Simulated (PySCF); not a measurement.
# AgH₃S₃: ligand-field states

Wanted: ligand-field states for AgH₃S₃.

Programs: PySCF 2.14.0, with routines of our own; each step states its level. All values are computed. Atoms count from 0.

### 1 The system as given

7 atoms, charge 0, states of the metal's open shell are computed; geometry from: model geometry, bond lengths from ionic radii.

### 2 Ligand-field states: state-averaged CASSCF

The job: settings as JSON, then the geometry in Å.

```
{"job": {"kind": "lf", "basis": {"metal": "x2c-TZVPall", "ligand": "x2c-SVPall"}, "nevpt": true}, "charge": 0, "metal": "Ag", "open_shell": "d8"}
Ag     0.000000     0.000000     0.000000
S      2.310000     0.000000     0.000000
H      2.560000     1.320000     0.000000
S     -1.155000     2.000519     0.000000
H     -2.423154     1.557025     0.000000
S     -1.155000    -2.000519     0.000000
H     -0.136846    -2.877025     0.000000
```

Level: state-averaged CASSCF of the metal d shell, SC-NEVPT2 on the averaged canonical orbitals, state-interaction spin-orbit coupling.

Run with:

```console
$ OMP_NUM_THREADS=1 python lf_run.py task.json out
```

One launch serves the whole session: the jobs run in the order shown.

Log:

```text
basis functions 132, electrons 98, active (8e, 5o)
stage 1: DIIS on the effective Fock matrix, level shift 0.30
cycle   1  E = -6509.2219909683  dE = -6.509e+03  max|g| = 5.421e-01
cycle   2  E = -6509.5884354715  dE = -3.664e-01  max|g| = 2.549e-01
cycle   3  E = -6509.5238358086  dE =  6.460e-02  max|g| = 1.188e-01
cycle   4  E = -6509.5845499741  dE = -6.071e-02  max|g| = 4.607e-02
cycle   5  E = -6509.6234146360  dE = -3.886e-02  max|g| = 3.269e-02
cycle   6  E = -6509.6806907841  dE = -5.728e-02  max|g| = 1.040e-01
cycle   7  E = -6509.7300856864  dE = -4.939e-02  max|g| = 9.622e-02
cycle   8  E = -6509.7163904112  dE =  1.370e-02  max|g| = 2.125e-01
cycle   9  E = -6509.7777434128  dE = -6.135e-02  max|g| = 1.099e-01
cycle  10  E = -6509.8051709954  dE = -2.743e-02  max|g| = 2.074e-01
cycle  11  E = -6509.7824080482  dE =  2.276e-02  max|g| = 2.908e-01
cycle  12  E = -6509.7294271401  dE =  5.298e-02  max|g| = 3.719e-01
cycle  13  E = -6509.7339421327  dE = -4.515e-03  max|g| = 3.554e-01
cycle  14  E = -6509.7358670324  dE = -1.925e-03  max|g| = 3.491e-01
cycle  15  E = -6509.7434651461  dE = -7.598e-03  max|g| = 3.405e-01
stage 2: quasi-Newton rotations from the point of smallest gradient
cycle  17  E = -6509.6437652754  dE = -2.035e-02  max|g| = 4.712e-02
cycle  18  E = -6509.6817657902  dE = -3.800e-02  max|g| = 5.998e-02
cycle  19  E = -6509.7096376929  dE = -2.787e-02  max|g| = 6.696e-02
cycle  21  E = -6509.7564757693  dE = -4.684e-02  max|g| = 6.252e-02
cycle  22  E = -6509.7914263088  dE = -3.495e-02  max|g| = 3.102e-02
cycle  24  E = -6509.8116654442  dE = -2.024e-02  max|g| = 4.785e-02
cycle  25  E = -6509.8380703856  dE = -2.640e-02  max|g| = 5.395e-02
cycle  26  E = -6509.8561380007  dE = -1.807e-02  max|g| = 9.015e-02
cycle  28  E = -6509.8785033443  dE = -2.237e-02  max|g| = 6.671e-02
cycle  29  E = -6509.8930474672  dE = -1.454e-02  max|g| = 8.211e-02
cycle  30  E = -6509.9006349928  dE = -7.588e-03  max|g| = 1.397e-02
cycle  31  E = -6509.9017560648  dE = -1.121e-03  max|g| = 3.594e-03
cycle  33  E = -6509.9018356588  dE = -7.959e-05  max|g| = 3.514e-03
cycle  34  E = -6509.9018725155  dE = -3.686e-05  max|g| = 3.408e-03
cycle  35  E = -6509.9018922139  dE = -1.970e-05  max|g| = 1.243e-03
cycle  36  E = -6509.9018995596  dE = -7.346e-06  max|g| = 3.550e-04
cycle  37  E = -6509.9019004949  dE = -9.353e-07  max|g| = 1.607e-04
cycle  38  E = -6509.9019006720  dE = -1.771e-07  max|g| = 6.202e-05
cycle  39  E = -6509.9019006832  dE = -1.115e-08  max|g| = 2.407e-05
cycle  40  E = -6509.9019006844  dE = -1.262e-09  max|g| = 3.598e-06
converged average energy = -6509.9019006844

 mult deg   label        CASSCF/cm-1   NEVPT2/cm-1
   1   2   1E'                 0.0           0.0
   3   1   3A'            -20734.1        5515.7
   3   1   3A'            -20413.9        5788.9
   3   1   3A''           -21469.5        6169.4
   1   1   1A''           -20723.4        6418.0
   1   2   1E'            -15595.6        9370.7
   3   1   3A''             1174.4        9685.5
   3   2   3E''           -16558.8        9928.0
   1   2   1E''           -15629.4       10523.6
   1   1   1A''             6636.0       10920.1
   1   2   1E''            16583.8       11554.8
   1   1   1A'             -6749.6       16276.6
   3   2   3E''            12268.8       16558.1
   1   1   1A'             20299.4       19875.2
   3   2   3E'             -6001.3       19922.8
   1   2   1E'             25108.2       29088.7
   1   1   1A'             34509.9       38577.4

spin-orbit levels / cm-1
      0.00  x2  1E' 1.00
   5500.26  x1  3A' 1.00
   5510.40  x2  3A' 1.00
   5785.92  x2  3A' 1.00
   5789.10  x1  3A' 1.00
   6154.65  x2  3A'' 0.99
   6173.82  x1  3A'' 1.00
   6422.36  x1  1A'' 1.00
   9372.44  x2  1E' 0.97
   9689.61  x1  3A'' 1.00
   9714.02  x2  3A'' 0.97
   9895.38  x2  3E'' 1.00
   9895.80  x2  3E'' 0.94 1E'' 0.05
   9972.05  x1  3E'' 1.00
   9983.93  x1  3E'' 0.99
  10564.04  x2  1E'' 0.95 3E'' 0.05
  10923.79  x1  1A'' 1.00
  11574.41  x2  1E'' 0.99
  16274.81  x1  1A' 0.95 3E'' 0.05
  16481.17  x2  3E'' 1.00
  16567.99  x2  3E'' 1.00
  16643.02  x1  3E'' 0.99
  16655.55  x1  3E'' 0.96 1A' 0.04
  19811.87  x1  3E' 1.00
  19812.15  x1  3E' 1.00
  19897.14  x1  1A' 1.00
  19934.01  x2  3E' 1.00
  20058.37  x2  3E' 1.00
  29100.29  x2  1E' 1.00
  38589.03  x1  1A' 1.00
```

It took 13 s on 1 thread of Arm Neoverse V1, shared host; peak memory 0.32 GiB.

Warnings kept with the result: an active orbital is not mainly the metal shell.

An active orbital is only 16 % metal, under the run's own bar for a metal shell, so levels, ζ, ground spin and magnetism of this run may not be those of the metal's shell and are not read here.

### 3 Ligand-field states: state-averaged CASSCF (pyramidal angle at 95°)

The job: settings as JSON, then the geometry in Å.

```
{"job": {"kind": "lf", "basis": {"metal": "x2c-TZVPall", "ligand": "x2c-SVPall"}, "nevpt": true, "reuse": true}, "charge": 0, "metal": "Ag", "open_shell": "d8"}
Ag     0.000000     0.000000     0.000000
S      2.301210     0.000000    -0.201330
H      2.550258     1.320000    -0.223119
S     -1.150605     1.992906    -0.201330
H     -2.418283     1.548589    -0.223119
S     -1.150605    -1.992906    -0.201330
H     -0.131976    -2.868589    -0.223119
```

With the program's defaults for keys left out, this is: state-averaged CASSCF of the metal d shell, SC-NEVPT2 on the averaged canonical orbitals, state-interaction spin-orbit coupling.

Log:

```text
basis functions 132, electrons 98, active (8e, 5o)
start from the orbitals of the previous structure
stage 1: DIIS on the effective Fock matrix, level shift 0.30
cycle   1  E = -6509.4608228549  dE = -6.509e+03  max|g| = 5.894e+00
cycle   2  E = -6509.3653641892  dE =  9.546e-02  max|g| = 3.307e-01
cycle   3  E = -6509.6281725922  dE = -2.628e-01  max|g| = 1.271e-01
cycle   4  E = -6509.5288805276  dE =  9.929e-02  max|g| = 1.575e-01
cycle   5  E = -6509.5986053840  dE = -6.972e-02  max|g| = 6.989e-02
cycle   6  E = -6509.6332258954  dE = -3.462e-02  max|g| = 1.162e-01
cycle   7  E = -6509.6674087678  dE = -3.418e-02  max|g| = 2.173e-01
cycle   8  E = -6509.6606142173  dE =  6.795e-03  max|g| = 4.045e-01
cycle   9  E = -6509.6980258911  dE = -3.741e-02  max|g| = 3.956e-01
cycle  10  E = -6509.7345296165  dE = -3.650e-02  max|g| = 3.666e-01
...
cycle  38  E = -6509.9120608068  dE = -6.641e-04  max|g| = 3.544e-03
cycle  39  E = -6509.9124174736  dE = -3.567e-04  max|g| = 6.080e-03
cycle  40  E = -6509.9124504842  dE = -3.301e-05  max|g| = 5.893e-03
cycle  41  E = -6509.9124849116  dE = -3.443e-05  max|g| = 1.693e-03
cycle  42  E = -6509.9125190570  dE = -3.415e-05  max|g| = 1.909e-03
cycle  43  E = -6509.9125431943  dE = -2.414e-05  max|g| = 2.283e-03
cycle  44  E = -6509.9125520445  dE = -8.850e-06  max|g| = 9.272e-04
cycle  45  E = -6509.9125536198  dE = -1.575e-06  max|g| = 1.477e-04
cycle  46  E = -6509.9125538031  dE = -1.833e-07  max|g| = 9.504e-05
cycle  47  E = -6509.9125538325  dE = -2.935e-08  max|g| = 4.602e-05
cycle  48  E = -6509.9125538358  dE = -3.359e-09  max|g| = 4.490e-06
converged average energy = -6509.9125538358

 mult deg   label        CASSCF/cm-1   NEVPT2/cm-1
   3   1   3A                  0.0           0.0
   3   1   3A               1867.2        1472.1
   3   1   3A               3895.6        1605.8
   1   1   1A               1932.1        1729.2
   1   2   1E              14687.0        2819.6
   1   2   1E               3224.4        3207.4
   3   2   3E               4158.3        5002.5
   1   2   1E               5184.5        5333.9
   3   1   3A              23657.1        6198.5
   1   1   1A              29197.8        7601.0
   1   2   1E              32767.8        9278.6
   3   2   3E               8807.7        9314.4
   3   2   3E              27401.1        9347.8
   1   1   1A              10724.3       10926.5
   1   1   1A              26047.4       11300.6
   1   2   1E              68572.8       32869.7
   1   1   1A              69773.1       36797.2

spin-orbit levels / cm-1
      0.00  x2  3A 1.00
      3.57  x1  3A 1.00
   1464.36  x2  3A 0.99
   1479.22  x1  3A 1.00
   1601.20  x1  3A 1.00
   1607.87  x2  3A 0.99
   1738.42  x1  1A 1.00
   2831.20  x2  1E 0.99
   3216.94  x2  1E 1.00
   4983.80  x2  3E 0.93 1E 0.07
   5005.22  x1  3E 1.00
   5010.03  x1  3E 1.00
   5014.29  x2  3E 1.00
   5365.02  x2  1E 0.93 3E 0.07
   6208.88  x1  3A 1.00
   6225.81  x2  3A 0.99
   7613.05  x1  1A 1.00
   9156.84  x2  3E 0.60 1E 0.31 3E 0.10
   9242.02  x2  3E 0.61 3E 0.22 1E 0.17
   9263.85  x1  3E 0.80 3E 0.19
   9267.79  x1  3E 0.80 3E 0.20
   9355.03  x2  3E 0.59 1E 0.27 3E 0.14
   9420.44  x1  3E 0.81 3E 0.19
   9421.74  x1  3E 0.80 3E 0.20
   9435.78  x2  3E 0.39 3E 0.36 1E 0.25
   9483.18  x2  3E 0.73 3E 0.27
  10940.64  x1  1A 1.00
  11325.35  x1  1A 1.00
  32880.70  x2  1E 1.00
  36808.67  x1  1A 1.00
```

Run time: 11 s. Hardware: 1 thread of Arm Neoverse V1, shared host; peak memory 0.32 GiB.

Warnings kept with the result: an active orbital is not mainly the metal shell.

An active orbital is only 2 % metal, under the run's own bar for a metal shell, so levels, ζ, ground spin and magnetism of this run may not be those of the metal's shell and are not read here.

[end of part 1 of 2]
